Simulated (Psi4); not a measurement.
# CHClGaNO (SMILES O=C=[N][GaH][Cl]) at B3LYP/6-31G(d) (spherical functions), part 2 of 2

Psi4 1.11. The steps go on from the part before.

### 3 The doublet cation at the same level

Input file chclgano.py:

```python
import psi4

psi4.set_memory('2200 MB')
psi4.set_num_threads(1)
psi4.set_output_file('psi4.out', False)

mol = psi4.geometry("""
1 2
O     -0.700200    -2.626600    -0.696700
C     -0.691800    -1.486000    -0.467600
N     -0.756800    -0.304700    -0.247900
Ga     0.248500     1.124400     0.275700
Cl     2.297400     0.694600     0.677800
H     -0.354900     2.534400     0.412700
units angstrom
symmetry c1
no_reorient
no_com
""")

psi4.set_options({
    'basis': '6-31G*',
    'reference': 'uks',
    'puream': True,
    'e_convergence': 1e-09,
    'd_convergence': 1e-08,
    'scf_type': 'pk',
    'dft_radial_points': 99,
    'dft_spherical_points': 590,
    'maxiter': 100,
})

E, wfn = psi4.gradient('b3lyp', molecule=mol, return_wfn=True)
print('gradient / Eh bohr^-1')
print(E.np.round(6))
print(f'energy = {wfn.energy():.10f} Eh')
```

Run with:

```sh
$ python chclgano.py
```

psi4.out:

```text
Psi4 1.11 release

gradient() will perform analytic gradient computation.

   => Loading Basis Set <=

    Name: 6-31G*
    Role: ORBITAL
    Keyword: BASIS

         ---------------------------------------------------------
                                   SCF
                              UKS Reference
                        1 Threads,   2098 MiB Core
         ---------------------------------------------------------

  ==> Geometry <==

    Molecular point group: c1
    Full point group: C1

    Geometry (in Angstrom), charge = 1, multiplicity = 2:

       Center              X                  Y                   Z               Mass
    ------------   -----------------  -----------------  -----------------  -----------------
         O           -0.700200000000    -2.626600000000    -0.696700000000    15.994914619570
         C           -0.691800000000    -1.486000000000    -0.467600000000    12.000000000000
         N           -0.756800000000    -0.304700000000    -0.247900000000    14.003074004430
         GA           0.248500000000     1.124400000000     0.275700000000    68.925573500000
         CL           2.297400000000     0.694600000000     0.677800000000    34.968852682000
         H           -0.354900000000     2.534400000000     0.412700000000     1.007825032230

  Running in c1 symmetry.

  Rotational constants: A =      0.15438  B =      0.04405  C =      0.03427 [cm^-1]
  Rotational constants: A =   4628.23539  B =   1320.47736  C =   1027.38674 [MHz]
  Nuclear repulsion =  378.168382856798132

  Charge       = 1
  Multiplicity = 2
  Electrons    = 69
  Nalpha       = 35
  Nbeta        = 34

  ==> Algorithm <==

  SCF Algorithm Type is PK.
  DIIS enabled.
  MOM disabled.
  Fractional occupation disabled.
  Guess Type is SAD.
  Energy threshold   = 1.00e-09
  Density threshold  = 1.00e-08
  Integral threshold = 1.00e-12

  ==> Primary Basis <==

  Basis Set: 6-31G*
    Blend: 6-31G*
    Number of shells: 40
    Number of basis functions: 94
    Number of Cartesian functions: 101
    Spherical Harmonics?: true
    Max angular momentum: 2

  ==> DFT Potential <==

   => LibXC <=

    Version 7.1.2

   => Composite Functional: B3LYP <=

    B3LYP Hyb-GGA Exchange-Correlation Functional

    Deriv               =              1
    GGA                 =           TRUE
    Meta                =          FALSE

    Exchange Hybrid     =           TRUE
    MP2 Hybrid          =          FALSE

   => Exchange Functionals <=

    0.0800   Slater exchange
    0.7200         Becke 88

   => Exact (HF) Exchange <=

    0.2000               HF

   => Correlation Functionals <=

    0.1900   Vosko, Wilk & Nusair (VWN5_RPA)
    0.8100   Lee, Yang & Parr

   => LibXC Density Thresholds  <==

    XC_HYB_GGA_XC_B3LYP:  1.00E-15

   => Molecular Quadrature <=

    Radial Scheme          =       TREUTLER
    Pruning Scheme         =           NONE
    Nuclear Scheme         =       TREUTLER

    Blocking Scheme        =         OCTREE
    BS radius alpha        =              1
    Pruning alpha          =              1
    Radial Points          =             99
    Spherical Points       =            590
    Total Points           =         335948
    Total Blocks           =           2509
    Max Points             =            256
    Max Functions          =             90
    Weights Tolerance      =       1.00E-15

  ==> Integral Setup <==

  Using in-core PK algorithm.
   Calculation information:
      Number of atoms:                   6
      Number of AO shells:              40
      Number of primitives:            119
      Number of atomic orbitals:       101
      Number of basis functions:        94

      Integral cutoff                 1.00e-12
      Number of threads:                 1

  Performing in-core PK
  Using 19940690 doubles for integral storage.
  We computed 262104 shell quartets total.
  Whereas there are 336610 unique shell quartets.

  ==> DiskJK: Disk-Based J/K Matrices <==

    J tasked:                  Yes
    K tasked:                  Yes
    wK tasked:                  No
    Memory [MiB]:              952
    Schwarz Cutoff:          1E-12

  Cached 100.0% of DFT collocation blocks in 0.607 [GiB].

  Minimum eigenvalue in the overlap matrix is 2.9307560891E-03.
  Reciprocal condition number of the overlap matrix is 7.0103245778E-04.
    Using symmetric orthogonalization.

  ==> Pre-Iterations <==

  SCF Guess: Superposition of Atomic Densities via on-the-fly atomic UHF (no occupation information).

   -------------------------
    Irrep   Nso     Nmo
   -------------------------
     A         94      94
   -------------------------
    Total      94      94
   -------------------------

  ==> Iterations <==

                        Total Energy        Delta E     RMS |[F,P]|

   @UKS iter SAD: -2550.06364430176791   -2.55006e+03   0.00000e+00
   @UKS iter   1: -2550.95345984746382   -8.89816e-01   3.26805e-02 DIIS/ADIIS
   @UKS iter   2: -2509.53207004086607    4.14214e+01   1.01922e-01 ADIIS
   @UKS iter   3: -2550.96716941694922   -4.14351e+01   3.39309e-02 DIIS/ADIIS
   @UKS iter   4: -2552.95061431546310   -1.98344e+00   7.60972e-03 DIIS/ADIIS
   @UKS iter   5: -2552.88849846596668    6.21158e-02   7.60163e-03 DIIS/ADIIS
   @UKS iter   6: -2553.12921979440353   -2.40721e-01   2.63900e-03 DIIS/ADIIS
   @UKS iter   7: -2553.06990758820712    5.93122e-02   3.45120e-03 DIIS/ADIIS
   @UKS iter   8: -2553.14001947920906   -7.01119e-02   2.04104e-03 DIIS/ADIIS
   @UKS iter   9: -2553.15906403909958   -1.90446e-02   1.38389e-03 DIIS/ADIIS
   @UKS iter  10: -2553.17144825455625   -1.23842e-02   6.85319e-04 DIIS/ADIIS
   @UKS iter  11: -2553.17503980464016   -3.59155e-03   6.12173e-04 DIIS/ADIIS
   @UKS iter  12: -2553.17701646255910   -1.97666e-03   2.58028e-04 DIIS/ADIIS
   @UKS iter  13: -2553.17746025982706   -4.43797e-04   2.50176e-05 DIIS
   @UKS iter  14: -2553.17746891074330   -8.65092e-06   9.97808e-06 DIIS
   @UKS iter  15: -2553.17747216037151   -3.24963e-06   7.88125e-06 DIIS
   @UKS iter  16: -2553.17747470133645   -2.54096e-06   5.69478e-06 DIIS
   @UKS iter  17: -2553.17747735823241   -2.65690e-06   5.78911e-06 DIIS
   @UKS iter  18: -2553.17747359612031    3.76211e-06   5.57905e-06 DIIS
   @UKS iter  19: -2553.17745645308742    1.71430e-05   5.13626e-06 DIIS
   @UKS iter  20: -2553.17745381035320    2.64273e-06   6.04057e-06 DIIS
   @UKS iter  21: -2553.17745501752870   -1.20718e-06   4.43260e-06 DIIS
   @UKS iter  22: -2553.17745522157384   -2.04045e-07   2.90632e-06 DIIS
   @UKS iter  23: -2553.17745576872994   -5.47156e-07   2.31321e-06 DIIS
   @UKS iter  24: -2553.17745804018023   -2.27145e-06   2.21540e-06 DIIS
   @UKS iter  25: -2553.17745851091695   -4.70737e-07   5.79945e-07 DIIS
   @UKS iter  26: -2553.17745851822701   -7.31006e-09   3.40558e-07 DIIS
   @UKS iter  27: -2553.17745852041526   -2.18824e-09   1.33940e-07 DIIS
   @UKS iter  28: -2553.17745852049029   -7.50333e-11   2.40519e-08 DIIS
   @UKS iter  29: -2553.17745852050484   -1.45519e-11   4.99730e-08 DIIS
   @UKS iter  30: -2553.17745852053486   -3.00133e-11   1.93736e-08 DIIS
   @UKS iter  31: -2553.17745852049893    3.59250e-11   1.87501e-08 DIIS
   @UKS iter  32: -2553.17745852050393   -5.00222e-12   1.04463e-08 DIIS
   @UKS iter  33: -2553.17745852050120    2.72848e-12   4.40076e-09 DIIS
  Energy and wave function converged.

  ==> Post-Iterations <==

   Electrons on quadrature grid:
      Nalpha   =   34.9999999998 ; deviation = -1.575e-10
      Nbeta    =   33.9999999856 ; deviation = -1.442e-08
      Ntotal   =   68.9999999854 ; deviation = -1.458e-08

   @Spin Contamination Metric:   1.534830308E-02
   @S^2 Expected:                7.500000000E-01
   @S^2 Observed:                7.653483031E-01
   @S   Expected:                5.000000000E-01
   @S   Observed:                5.000000000E-01

    Orbital Energies [Eh]
    ---------------------

    Alpha Occupied:

       1A   -372.828483     2A   -101.758233     3A    -46.221082
       4A    -40.978333     5A    -40.974918     6A    -40.973851
       7A    -19.491950     8A    -14.649168     9A    -10.591649
      10A     -9.690261    11A     -7.450972    12A     -7.448751
      13A     -7.442283    14A     -5.793472    15A     -4.080144
      16A     -4.074284    17A     -4.070322    18A     -1.389765
      19A     -1.226990    20A     -1.119890    21A     -1.110826
      22A     -1.110388    23A     -1.106914    24A     -1.106416
      25A     -1.035733    26A     -0.817524    27A     -0.762892
      28A     -0.741919    29A     -0.722911    30A     -0.645047
      31A     -0.607928    32A     -0.590187    33A     -0.568208
      34A     -0.559931    35A     -0.538147

    Alpha Virtual:

      36A     -0.275870    37A     -0.249647    38A     -0.198974
      39A     -0.187473    40A     -0.151939    41A     -0.109183
      42A     -0.079315    43A     -0.038267    44A     -0.032841
      45A     -0.020096    46A      0.006658    47A      0.154412
      48A      0.160437    49A      0.203699    50A      0.209339
      51A      0.257917    52A      0.280627    53A      0.283939
      54A      0.321783    55A      0.346252    56A      0.366845
      57A      0.397867    58A      0.480792    59A      0.539047
      60A      0.556681    61A      0.580354    62A      0.599012
      63A      0.642017    64A      0.643801    65A      0.700977
      66A      0.722199    67A      0.731572    68A      0.796718
      69A      0.807894    70A      0.899710    71A      0.960495
      72A      1.029886    73A      1.144351    74A      1.150238
      75A      1.185195    76A      1.193637    77A      1.358486
      78A      1.475875    79A      1.553764    80A      1.671216
      81A      1.769429    82A      1.776983    83A      1.822960
      84A      1.889758    85A      2.322332    86A      2.565920
      87A      2.579109    88A      2.612087    89A      2.669355
      90A      2.682069    91A      2.691429    92A      2.768901
      93A      2.880322    94A      3.048272

    Beta Occupied:

       1A   -372.828550     2A   -101.755825     3A    -46.220910
       4A    -40.978197     5A    -40.974746     6A    -40.973832
       7A    -19.483172     8A    -14.639244     9A    -10.593968
      10A     -9.688008    11A     -7.447305    12A     -7.443524
      13A     -7.440906    14A     -5.793280    15A     -4.079896
      16A     -4.073989    17A     -4.070290    18A     -1.373058
      19A     -1.203672    20A     -1.118378    21A     -1.109729
      22A     -1.109345    23A     -1.106860    24A     -1.106423
      25A     -1.021619    26A     -0.807695    27A     -0.752532
      28A     -0.717763    29A     -0.703132    30A     -0.639621
      31A     -0.583238    32A     -0.553082    33A     -0.534676
      34A     -0.533198

    Beta Virtual:

      35A     -0.487098    36A     -0.271553    37A     -0.248121
      38A     -0.196590    39A     -0.159893    40A     -0.149574
      41A     -0.108448    42A     -0.078815    43A     -0.038188
      44A     -0.031451    45A     -0.018302    46A      0.009341
      47A      0.155810    48A      0.163196    49A      0.212848
      50A      0.213763    51A      0.259053    52A      0.283403
      53A      0.289832    54A      0.321960    55A      0.349814
      56A      0.368926    57A      0.400029    58A      0.483072
      59A      0.541567    60A      0.561849    61A      0.605448
      62A      0.611787    63A      0.662618    64A      0.662680
      65A      0.704603    66A      0.736142    67A      0.739835
      68A      0.813723    69A      0.821649    70A      0.906131
      71A      0.964697    72A      1.033471    73A      1.156526
      74A      1.164730    75A      1.193513    76A      1.196149
      77A      1.366091    78A      1.503573    79A      1.575614
      80A      1.681938    81A      1.783313    82A      1.790277
      83A      1.845463    84A      1.895107    85A      2.331858
      86A      2.566731    87A      2.581099    88A      2.612244
      89A      2.670169    90A      2.693704    91A      2.697521
      92A      2.769441    93A      2.882810    94A      3.051450

    Final Occupation by Irrep:
              A
    DOCC [    34 ]
    SOCC [     1 ]
    NA   [    35 ]
    NB   [    34 ]

  @UKS Final Energy: -2553.17745852050120

   => Energetics <=

    Nuclear Repulsion Energy =            378.1683828567981323
    One-Electron Energy =               -4284.1401805802152012
    Two-Electron Energy =                1452.9083906676123661
    DFT Exchange-Correlation Energy =    -100.1140514646964021
    Empirical Dispersion Energy =           0.0000000000000000
    VV10 Nonlocal Energy =                  0.0000000000000000
    Total Energy =                      -2553.1774585205012045

  UHF NO Occupations:
  HONO-2 :   33  A 1.9974225
  HONO-1 :   34  A 1.9956363
  HONO-0 :   35  A 1.0000000
  LUNO+0 :   36  A 0.0043637
  LUNO+1 :   37  A 0.0025775
  LUNO+2 :   38  A 0.0002740
  LUNO+3 :   39  A 0.0001872

Computation Completed

Properties will be evaluated at   0.000000,   0.000000,   0.000000 [a0]

Properties computed using the SCF density matrix

 Multipole Moments:

 ------------------------------------------------------------------------------------
     Multipole            Electronic (a.u.)      Nuclear  (a.u.)        Total (a.u.)
 ------------------------------------------------------------------------------------

 L = 1.  Multiply by 2.5417464519 to convert [e a0] to [Debye]
 Dipole X            :        -59.0384728           59.2512288            0.2127561
 Dipole Y            :        -32.1480965           32.3848035            0.2367071
 Dipole Z            :        -19.5076538           19.5917356            0.0840818
 Magnitude           :                                                    0.3291886

 ------------------------------------------------------------------------------------

	total time  =         38 seconds =       0.63 minutes

         ------------------------------------------------------------
                                   SCF GRAD
         ------------------------------------------------------------

  ==> Geometry <==

    Molecular point group: c1
    Full point group: C1

    Geometry (in Angstrom), charge = 1, multiplicity = 2:

       Center              X                  Y                   Z               Mass
    ------------   -----------------  -----------------  -----------------  -----------------
         O           -0.700200000000    -2.626600000000    -0.696700000000    15.994914619570
         C           -0.691800000000    -1.486000000000    -0.467600000000    12.000000000000
         N           -0.756800000000    -0.304700000000    -0.247900000000    14.003074004430
         GA           0.248500000000     1.124400000000     0.275700000000    68.925573500000
         CL           2.297400000000     0.694600000000     0.677800000000    34.968852682000
         H           -0.354900000000     2.534400000000     0.412700000000     1.007825032230

  Nuclear repulsion =  378.168382856798132

  ==> Basis Set <==

  Basis Set: 6-31G*
    Blend: 6-31G*
    Number of shells: 40
    Number of basis functions: 94
    Number of Cartesian functions: 101
    Spherical Harmonics?: true
    Max angular momentum: 2

  ==> DirectJKGrad: Integral-Direct SCF Gradients <==

    Gradient:                    1
    J tasked:                  Yes
    K tasked:                  Yes
    wK tasked:                  No
    Integrals threads:           1
    Schwarz Cutoff:          1E-12

  ==> DFT Potential <==

   => LibXC <=

    Version 7.1.2

   => Composite Functional: B3LYP <=

    B3LYP Hyb-GGA Exchange-Correlation Functional

    Deriv               =              1
    GGA                 =           TRUE
    Meta                =          FALSE

    Exchange Hybrid     =           TRUE
    MP2 Hybrid          =          FALSE

   => Exchange Functionals <=

    0.0800   Slater exchange
    0.7200         Becke 88

   => Exact (HF) Exchange <=

    0.2000               HF

   => Correlation Functionals <=

    0.1900   Vosko, Wilk & Nusair (VWN5_RPA)
    0.8100   Lee, Yang & Parr

   => LibXC Density Thresholds  <==

    XC_HYB_GGA_XC_B3LYP:  1.00E-15

   => Molecular Quadrature <=

    Radial Scheme          =       TREUTLER
    Pruning Scheme         =           NONE
    Nuclear Scheme         =       TREUTLER

    Blocking Scheme        =         OCTREE
    BS radius alpha        =              1
    Pruning alpha          =              1
    Radial Points          =             99
    Spherical Points       =            590
    Total Points           =         335948
    Total Blocks           =           2509
    Max Points             =            256
    Max Functions          =             90
    Weights Tolerance      =       1.00E-15

  -Total Gradient:
     Atom            X                  Y                   Z
    ------   -----------------  -----------------  -----------------
       1       -0.000078461252     0.012038379701     0.002375725559
       2        0.001656634290     0.034442878213     0.007255933111
       3        0.014960875881    -0.009647803337     0.001633712570
       4       -0.006858990330    -0.045110358616    -0.010609499838
       5       -0.011085493493     0.007694744657    -0.001107052570
       6        0.001400601931     0.000577072044     0.000449010213

	total time  =         10 seconds =       0.17 minutes
```

The script printed:

```text
gradient / Eh bohr^-1
[[-7.8000e-05  1.2038e-02  2.3760e-03]
 [ 1.6570e-03  3.4443e-02  7.2560e-03]
 [ 1.4961e-02 -9.6480e-03  1.6340e-03]
 [-6.8590e-03 -4.5110e-02 -1.0609e-02]
 [-1.1085e-02  7.6950e-03 -1.1070e-03]
 [ 1.4010e-03  5.7700e-04  4.4900e-04]]
energy = -2553.1774585205 Eh
```

Run time: 49 s. Hardware: 1 thread of Intel Xeon Platinum 8488C (Sapphire Rapids), shared host; peak memory 1 GiB.

### 4 What came out

This closing draws on all 2 parts.

At B3LYP/6-31G* (spherical functions):

| quantity | value |
| --- | --- |
| singlet CHClGaNO: total energy | -2553.57763 Eh |
| singlet CHClGaNO: dipole moment | 2.33 D |
| singlet CHClGaNO: HOMO energy | -8.40 eV |
| singlet CHClGaNO: LUMO energy | -2.05 eV |
| singlet CHClGaNO: HOMO–LUMO gap | 6.35 eV |
| singlet CHClGaNO: largest force on an atom | 1.356 eV/Å |
| doublet cation: total energy | -2553.17746 Eh |
| doublet cation: HOMO energy (highest over α and β) | -14.51 eV |
| doublet cation: LUMO energy (lowest over α and β) | -13.25 eV |
| doublet cation: ⟨S²⟩ | 0.765 |
| doublet cation: largest force on an atom | 2.409 eV/Å |
| vertical ionisation energy (to the doublet cation) | 10.889 eV |

**Reading.** Removing an electron at fixed nuclei costs 10.89 eV (251 kcal/mol). The largest force (singlet CHClGaNO) is 1.36 eV/Å: the shape isn't a stationary point for this species at this level. −ε(HOMO) before ionisation, 8.40 eV, is 2.48 eV below this ionisation energy. With no_com the log's rotational constants are taken about the origin, not the centre of mass, so they aren't the molecule's.
